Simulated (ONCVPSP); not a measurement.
# An ONCV potential for Ni, from input to tests

Aim: build the potential from the settings below, then test how well it stands in for the atom: other configurations, scattering, ghost states and the plane-wave cutoff that it needs.

Program: ONCVPSP 4.0.1.1 (patched build). Reference atom: PBEsol, scalar-relativistic, spherical and spin-unpolarised. All values are calculated.

**1. Settings**

Typed settings, in words:

```
element                 : nickel (Ni, Z = 28)
type                    : optimised norm-conserving Vanderbilt (ONCV)
frozen core             : [Ne]
valence charge          : 18
reference configuration : 3s2 3p6 3d8 4s2
partial waves           : 3s+4s: rc 1.50 bohr, ncon 5, nbas 9, qcut 9.8 1/bohr, 2 projectors; 3p: rc 0.90 bohr, ncon 4, nbas 7, qcut 13.4 1/bohr, 2 projectors, debl 1.1 Ha; 3d: rc 1.50 bohr, ncon 3, nbas 8, qcut 11.3 1/bohr, 2 projectors, debl 2.7 Ha
local potential         : polynomial inside 0.85 bohr (lpopt 5, dvloc0 6 Ha)
core correction         : polynomial model core, fcfact 0.4
```

An earlier all-electron run gives the scale for the radii.

All-electron outer shells of the reference configuration (PBEsol, scalar-relativistic, ld1.x):

| shell | level (eV) | outermost node (bohr) | outermost maximum (bohr) |
| --- | --- | --- | --- |
| 2p | -844.17 | – | 0.16 |
| 3s | -110.78 | 0.30 | 0.64 |
| 3p | -71.25 | 0.27 | 0.65 |
| 3d | -8.90 | – | 0.63 |
| 4s | -5.66 | 0.92 | 2.24 |
| 4p | -1.19 | 1.00 | 3.14 |

**2. Generation**

File Ni.dat:

```
# ATOM AND REFERENCE CONFIGURATION
# atsym  z   nc   nv     iexc    psfile
  Ni 28.00    3    4  -116133      upf
#
#   n    l    f
    1    0    2.00
    2    0    2.00
    2    1    6.00
    3    0    2.00
    3    1    6.00
    3    2    8.00
    4    0    2.00
#
# PSEUDOPOTENTIAL AND OPTIMIZATION
# lmax
    2
#
#   l,   rc,      ep,       ncon, nbas, qcut
    0    1.50    0.00    5    9    9.80
    1    0.90    0.00    4    7   13.40
    2    1.50    0.00    3    8   11.30
#
# LOCAL POTENTIAL
# lloc, lpopt,  rc(5),   dvloc0
    4    5    0.85    6.00
#
# VANDERBILT-KLEINMAN-BYLANDER PROJECTORs
# l, nproj, debl
    0    2    1.50
    1    2    1.10
    2    2    2.70
#
# MODEL CORE CHARGE
# icmod, fcfact, rcfact
    1    0.40    0.00
#
# LOG DERIVATIVE ANALYSIS
# epsh1, epsh2, depsh
   -6.00    5.00    0.04
#
# OUTPUT GRID
# rlmax, drl
    6.00    0.01
#
# TEST CONFIGURATIONS
# ncnf
    4
# nvcnf
#   n    l    f
    4
    3    0    2.00
    3    1    6.00
    3    2    8.00
    4    0    1.00
#
    4
    3    0    2.00
    3    1    6.00
    3    2    8.00
    4    0    0.00
#
    4
    3    0    2.00
    3    1    6.00
    3    2    7.00
    4    0    0.00
#
    4
    3    0    2.00
    3    1    6.00
    3    2    8.00
    4    0    1.50
#
```

Run with:

```sh
$ oncvpsp.x < Ni.dat > Ni.out
```

What the program wrote to Ni.out (without the consistency checks and plot data):

```text
ONCVPSP  (Optimized Norm-Conservinng Vanderbilt PSeudopotential)
scalar-relativistic version 4.0.1.1, modified

#   n    l    f        energy (Ha)
    1    0    2.00    -3.0150409E+02
    2    0    2.00    -3.6045957E+01
    2    1    6.00    -3.1022624E+01
    3    0    2.00    -4.0709978E+00
    3    1    6.00    -2.6185621E+00
    3    2    8.00    -3.2709799E-01
    4    0    2.00    -2.0809704E-01

Reference configufation results
  iterations    31
  all-electron total energy (Ha)   -1.51923584D+03

Begin loop to  construct optimized pseudo wave functions
and semi-local pseudopoentials for all angular momenta

Calculating optimized projector #   1

 for l=   0

    Fraction of norm inside rc  0.985524
    Optimizing pswf for qcut=   9.80 a_B^-1,  ecut=  47.98 Ha
    Residual kinetic energy error=  3.68D-07 Ha

    Energy error per electron        Cutoff
         Ha          eV             Ha
         0.01000     0.27211       11.62
         0.00100     0.02721       28.08
         0.00010     0.00272       35.71
         0.00001     0.00027       41.15

Calculating optimized projector #   2

 for l=   0

    Fraction of norm inside rc  0.082727
    Optimizing pswf for qcut=   9.80 a_B^-1,  ecut=  47.98 Ha
    Residual kinetic energy error=  3.98D-07 Ha

    Energy error per electron        Cutoff
         Ha          eV             Ha
         0.01000     0.27211        8.45
         0.00100     0.02721       22.73
         0.00010     0.00272       33.42
         0.00001     0.00027       40.44

WARNING wellstate: negative energy specified for n= 4 l=  1
WARNING scattering state with energy  0.25000000
WARNING will be used for the first projector

   Wellstate for l =  1  n =  4
     eigenvalue =   0.2500
     asymptotic potential =   0.7500
     half-point radius =  3.2235

Calculating optimized projector #   1

 for l=   1

    Fraction of norm inside rc  0.702141
    Optimizing pswf for qcut=  13.42 a_B^-1,  ecut=  90.04 Ha
    Residual kinetic energy error=  8.40D-06 Ha

    Energy error per electron        Cutoff
         Ha          eV             Ha
         0.01000     0.27211       30.59
         0.00100     0.02721       45.16
         0.00010     0.00272       74.49
         0.00001     0.00027       89.15

Calculating optimized projector #   2

 for l=   1

    Fraction of norm inside rc  0.041395
    Optimizing pswf for qcut=  13.42 a_B^-1,  ecut=  90.04 Ha
    Residual kinetic energy error=  1.81D-06 Ha

    Energy error per electron        Cutoff
         Ha          eV             Ha
         0.01000     0.27211       23.57
         0.00100     0.02721       32.53
         0.00010     0.00272       59.22
         0.00001     0.00027       79.77

   Wellstate for l =  2  n =  5
     eigenvalue =   2.3729
     asymptotic potential =   2.8729
     half-point radius =  3.2430

Calculating optimized projector #   1

 for l=   2

    Fraction of norm inside rc  0.835524
    Optimizing pswf for qcut=  11.30 a_B^-1,  ecut=  63.83 Ha
    Residual kinetic energy error=  5.23D-07 Ha

    Energy error per electron        Cutoff
         Ha          eV             Ha
         0.01000     0.27211       39.62
         0.00100     0.02721       46.88
         0.00010     0.00272       52.68
         0.00001     0.00027       57.28

Calculating optimized projector #   2

 for l=   2

    Fraction of norm inside rc  0.120139
    Optimizing pswf for qcut=  11.30 a_B^-1,  ecut=  63.83 Ha
    Residual kinetic energy error=  1.46D-06 Ha

    Energy error per electron        Cutoff
         Ha          eV             Ha
         0.01000     0.27211       39.86
         0.00100     0.02721       48.26
         0.00010     0.00272       54.81
         0.00001     0.00027       59.66

Construct Vanderbilt / Kleinmman-Bylander projectors

B matrix Hermiticity error, ll=   0
   1   2    4.1196E-04

  Orthonormal projector coefficients  9.0672E+00  1.3006E+00

B matrix Hermiticity error, ll=   1
   1   2    3.6465E-04

  Orthonormal projector coefficients  3.5081E+00 -1.5397E+00

B matrix Hermiticity error, ll=   2
   1   2   -2.6046E-04

  Orthonormal projector coefficients -7.6644E+00 -2.2648E+00

Model core correction analysis
  based on d2Exc/dn_idn_j

d2excae - all-electron derivatives

   -4.266965D-02   -3.972706D-02   -2.900090D-02   -1.545147D-03
   -3.974682D-02   -3.817888D-02   -2.839966D-02   -1.533362D-03
   -2.915573D-02   -2.857932D-02   -2.471331D-02   -1.514126D-03
   -1.826490D-03   -1.937299D-03   -2.122514D-03   -4.363716D-04

d2excps - pseudofunction derivatives with no core correction

   -5.377393D-02   -4.272799D-02   -2.877457D-02   -2.431624D-03
   -4.274870D-02   -4.067457D-02   -3.006877D-02   -1.766357D-03
   -2.892909D-02   -3.024835D-02   -2.611525D-02   -1.333437D-03
   -2.713639D-03   -2.170259D-03   -1.941842D-03   -4.863216D-04

rms 2nd derivative error    3.131885E-03

Polynomial model core charge

d2excps - pseudofunction derivatives with core correction

   -3.973294D-02   -3.800579D-02   -2.772793D-02   -1.556844D-03
   -3.802534D-02   -3.817954D-02   -2.942222D-02   -1.481570D-03
   -2.788245D-02   -2.960175D-02   -2.597922D-02   -1.269032D-03
   -1.838131D-03   -1.885457D-03   -1.877435D-03   -4.318089D-04

rms 2nd derivative error    1.162205E-03

Pseudoatom total energy -166.004405

Diagnostic tests using Vanderbilt-Kleinman-Bylander pseudopotentials
  1 or more projectors used as specified by nproj input data

   l    rcore       rmatch      e in        delta e   norm test  slope test

   0   1.5051626   1.5508626  -4.0709978   0.0000069   1.0002206   1.0001895
   0   1.5051626   1.5508626  -0.2080970   0.0000024   1.0000257   1.0000176

   1   0.9052219   0.9327064  -2.6185621  -0.0000292   1.0002009   1.0002599
   1   0.9052219   0.9327064   0.2500000   0.0000378   1.0004481   1.0004481

   2   1.5051626   1.5508626  -0.3270980  -0.0000113   1.0000991   1.0000982
   2   1.5051626   1.5508626   2.3729020  -0.0000153   1.0001715   1.0001715

 Testing for bound ghosts
   n   l    E NL Schr. Eq   E Basis Diag.   E Cutoff

   1   0       -4.070991       -4.070987    155.19
   2   0       -0.208095       -0.146349    155.19

   2   1       -2.618591       -2.616997    271.26

   3   2       -0.327109       -0.325674    152.24

 Testing for highly-localized positive-energy ghosts
       l    <radius>/rc     E Basis Diag.   E Cutoff

Test configuration 0

   n   l     f        eae           eps        diff
   1   0  2.0000 -301.50409289
   2   0  2.0000  -36.04595739
   2   1  6.0000  -31.02262425
   3   0  2.0000   -4.07099776   -4.07099088    6.88D-06
   3   1  6.0000   -2.61856205   -2.61859127   -2.92D-05
   3   2  8.0000   -0.32709799   -0.32710925   -1.13D-05
   4   0  2.0000   -0.20809704   -0.20809469    2.36D-06

    Total energies and differences
      AE_ref= -1.51923584D+03  AE_tst= -1.51923584D+03  dif=  0.00D+00
      PS_ref= -1.66004405D+02  PS_tst= -1.66004405D+02  dif= -2.84D-13
      PSP excitation error=  2.84D-13

Test configuration 1

   n   l     f        eae           eps        diff
   1   0  2.0000 -301.84076310
   2   0  2.0000  -36.37529413
   2   1  6.0000  -31.35257772
   3   0  2.0000   -4.40592003   -4.40660500   -6.85D-04
   3   1  6.0000   -2.95400625   -2.95423886   -2.33D-04
   3   2  8.0000   -0.65982914   -0.66040405   -5.75D-04
   4   0  1.0000   -0.48425497   -0.48411714    1.38D-04

    Total energies and differences
      AE_ref= -1.51923584D+03  AE_tst= -1.51889271D+03  dif=  3.43D-01
      PS_ref= -1.66004405D+02  PS_tst= -1.65661296D+02  dif=  3.43D-01
      PSP excitation error=  2.59D-05

Test configuration 2

   n   l     f        eae           eps        diff
   1   0  2.0000 -302.23184236
   2   0  2.0000  -36.75496809
   2   1  6.0000  -31.73320281
   3   0  2.0000   -4.79274460   -4.79483465   -2.09D-03
   3   1  6.0000   -3.34120912   -3.34199594   -7.87D-04
   3   2  8.0000   -1.04147512   -1.04300766   -1.53D-03

    Total energies and differences
      AE_ref= -1.51923584D+03  AE_tst= -1.51825836D+03  dif=  9.77D-01
      PS_ref= -1.66004405D+02  PS_tst= -1.65027143D+02  dif=  9.77D-01
      PSP excitation error=  2.16D-04

Test configuration 3

   n   l     f        eae           eps        diff
   1   0  2.0000 -302.98356898
   2   0  2.0000  -37.52766068
   2   1  6.0000  -32.50392377
   3   0  2.0000   -5.52157176   -5.52283528   -1.26D-03
   3   1  6.0000   -4.06174897   -4.06150778    2.41D-04
   3   2  7.0000   -1.72832343   -1.72420777    4.12D-03

    Total energies and differences
      AE_ref= -1.51923584D+03  AE_tst= -1.51688258D+03  dif=  2.35D+00
      PS_ref= -1.66004405D+02  PS_tst= -1.63651831D+02  dif=  2.35D+00
      PSP excitation error=  6.91D-04

Test configuration 4

   n   l     f        eae           eps        diff
   1   0  2.0000 -301.66473710
   2   0  2.0000  -36.20344181
   2   1  6.0000  -31.18037461
   3   0  2.0000   -4.23105619   -4.23131971   -2.64D-04
   3   1  6.0000   -2.77888132   -2.77898043   -9.91D-05
   3   2  8.0000   -0.48636763   -0.48662310   -2.55D-04
   4   0  1.5000   -0.34167408   -0.34161807    5.60D-05

    Total energies and differences
      AE_ref= -1.51923584D+03  AE_tst= -1.51909885D+03  dif=  1.37D-01
      PS_ref= -1.66004405D+02  PS_tst= -1.65867411D+02  dif=  1.37D-01
      PSP excitation error= -8.89D-07
```

Wall time 4.7 s (1 thread of Neoverse-V1, shared host).

The projector energies used in the p channel were -2.619, 0.250 Ha; the program set a typed value aside.

All-electron and pseudo partial waves u(r) = r·R(r), from the program's wave files:

```
r (bohr)    3p AE   3p PS
   0.075  -0.4840  0.0430
   0.150  -0.6199  0.1653
   0.225  -0.2933  0.3490
   0.300   0.1830  0.5670
   0.375   0.6153  0.7870
   0.450   0.9311  0.9785
   0.525   1.1218  1.1182
   0.600   1.2084  1.1949
   0.675   1.2171  1.2089
   0.750   1.1740  1.1714
   0.825   1.0992  1.0987
   0.900   1.0074  1.0071
   0.975   0.9088  0.9086
   1.050   0.8101  0.8100
   1.125   0.7156  0.7155
   1.200   0.6276  0.6274
   1.275   0.5472  0.5471
   1.350   0.4749  0.4748
   1.425   0.4106  0.4105
   1.500   0.3539  0.3538
   1.575   0.3043  0.3042
   1.650   0.2610  0.2610
   1.725   0.2235  0.2235
   1.800   0.1911  0.1911
   1.875   0.1632  0.1632
   1.950   0.1392  0.1392
```

Densities times 4π (e/bohr³); a dash where the program caps the true core:

| r (bohr) | pseudo valence | true core | model core |
| --- | --- | --- | --- |
| 0.075 | 19.63 | – | 515.3 |
| 0.225 | 33.08 | – | 321.3 |
| 0.375 | 51.22 | 59.5 | 58.88 |
| 0.525 | 57.26 | 4.612 | 4.612 |
| 0.675 | 45.72 | 0.3342 | 0.3342 |
| 0.825 | 27.83 | 0.02394 | 0.02394 |
| 0.975 | 14.38 | 0.001728 | 0.001728 |
| 1.125 | 7.112 | 0.000127 | 0.000127 |
| 1.275 | 3.709 | 9.568e-06 | 9.568e-06 |
| 1.425 | 2.117 | 7.15e-07 | 7.15e-07 |
| 1.575 | 1.311 | 7.104e-08 | 7.104e-08 |
| 1.725 | 0.8675 | 0 | 0 |
| 1.875 | 0.6079 | 0 | 0 |

**3. The configuration tests of the same run**

The tests as a table, with energies relative to 3s2 3p6 3d8 4s2.

```tsv
valence configuration	charge	ΔE all-electron (eV)	error AE − PS (meV)
3s2 3p6 3d8 4s1	+1	9.337	+0.7
3s2 3p6 3d8 4s0	+2	26.599	+5.9
3s2 3p6 3d7 4s0	+3	64.036	+19
3s2 3p6 3d8 4s1.5	+0.5	3.728	0.0
```

**4. Does it scatter like the atom?**

Taken from the files of the generation run. The phase is arctan(r·R′/R) of the radial function R, unwrapped, with energies in Ha. A pole is an energy at which the radial function vanishes at the test radius. The pseudo phase is shifted by a multiple of π to meet the all-electron one at the reference energy. Levels narrower than the energy grid can be missing from the poles. The last column is the largest difference on the grid between −0.5 and +0.5 Ha.

| channel | radius (bohr) | reference (Ha) | poles AE | poles PS | window around the reference with phases within 0.05 rad (Ha) | largest difference near zero (rad) |
| --- | --- | --- | --- | --- | --- | --- |
| s | 1.52 | -0.21 | -3.90 | -3.90 | the whole range | 0.000 |
| p | 0.92 | -2.62 | 1.29 | 1.29 | the whole range | 0.000 |
| d | 1.52 | -0.33 | 0.15 | 0.15 | the whole range | 0.000 |

Phases (rad) along the scan:

| E (Ha) | d AE | d PS | s AE | s PS |
| --- | --- | --- | --- | --- |
| -5.96 | 1.339 | 1.339 | 1.267 | 1.267 |
| -5.40 | 1.325 | 1.325 | 1.214 | 1.214 |
| -4.84 | 1.307 | 1.307 | 1.082 | 1.082 |
| -4.28 | 1.285 | 1.286 | -0.455 | -0.455 |
| -3.72 | 1.258 | 1.258 | -1.667 | -1.667 |
| -3.16 | 1.220 | 1.220 | -1.804 | -1.804 |
| -2.60 | 1.166 | 1.166 | -1.885 | -1.885 |
| -2.04 | 1.076 | 1.076 | -1.967 | -1.967 |
| -1.48 | 0.888 | 0.889 | -2.075 | -2.075 |
| -0.92 | 0.263 | 0.264 | -2.242 | -2.242 |
| -0.36 | -1.122 | -1.122 | -2.539 | -2.539 |
| 0.20 | -1.594 | -1.594 | -3.071 | -3.071 |
| 0.76 | -1.810 | -1.809 | -3.697 | -3.697 |
| 1.32 | -2.018 | -2.018 | -4.099 | -4.100 |
| 1.88 | -2.355 | -2.354 | -4.316 | -4.316 |
| 2.44 | -3.035 | -3.035 | -4.441 | -4.442 |
| 3.00 | -3.811 | -3.810 | -4.523 | -4.524 |
| 3.56 | -4.203 | -4.201 | -4.581 | -4.582 |
| 4.12 | -4.390 | -4.388 | -4.626 | -4.627 |
| 4.68 | -4.497 | -4.494 | -4.662 | -4.663 |

**5. Convergence and ghost test**

From the same output: the cutoffs (Ha) at which the residual kinetic energy of the hardest occupied pseudo-wave falls to 1 and 0.1 mHa per electron are 47 Ha and 74 Ha.

The program's own ghost test: no bound ghost flagged; no localised positive-energy state flagged.

Cutoff (Ha) at which the first wave of each channel reaches a given error (Ha per electron):

| error | s | p | d |
| --- | --- | --- | --- |
| 1.0e-02 | 11.6 | 30.6 | 39.6 |
| 3.2e-03 | 22.2 | 34.8 | 43.4 |
| 1.0e-03 | 28.1 | 45.2 | 46.9 |
| 3.2e-04 | 32.2 | 65.8 | 50.1 |
| 1.0e-04 | 35.7 | 74.5 | 52.7 |
| 3.2e-05 | 38.5 | 81.5 | 55.3 |
| 1.0e-05 | 41.1 | 89.2 | 57.3 |

**6. What came out**

| quantity | value |
| --- | --- |
| cutoffs for 1 and 0.1 mHa per electron, occupied waves | 47 Ha and 74 Ha |
| bound ghosts | none found |
| GHOST(+) flags | none at low energy |
| largest test error (AE − PS) | +19 meV, for 3s2 3p6 3d7 4s0 |
| largest phase difference near zero energy, channels read | 0.000 rad |
| rms error of d²Exc/dn², without and with the model core | 3.13 and 1.16 mHa |
| projector energies reset by the program | p: -2.619, 0.250 Ha |

What this shows: The worst unpolarised test, 3s2 3p6 3d7 4s0, is off by 19 meV on 64.0 eV; by total energies transferability rates as good. It counts as hard, with 47 Ha needed at the looser tolerance. No bound ghost shows below the valence levels. Near zero energy the phases of the channels with partial waves agree within 0.001 rad. All of this concerns the isolated atom, not yet a solid.
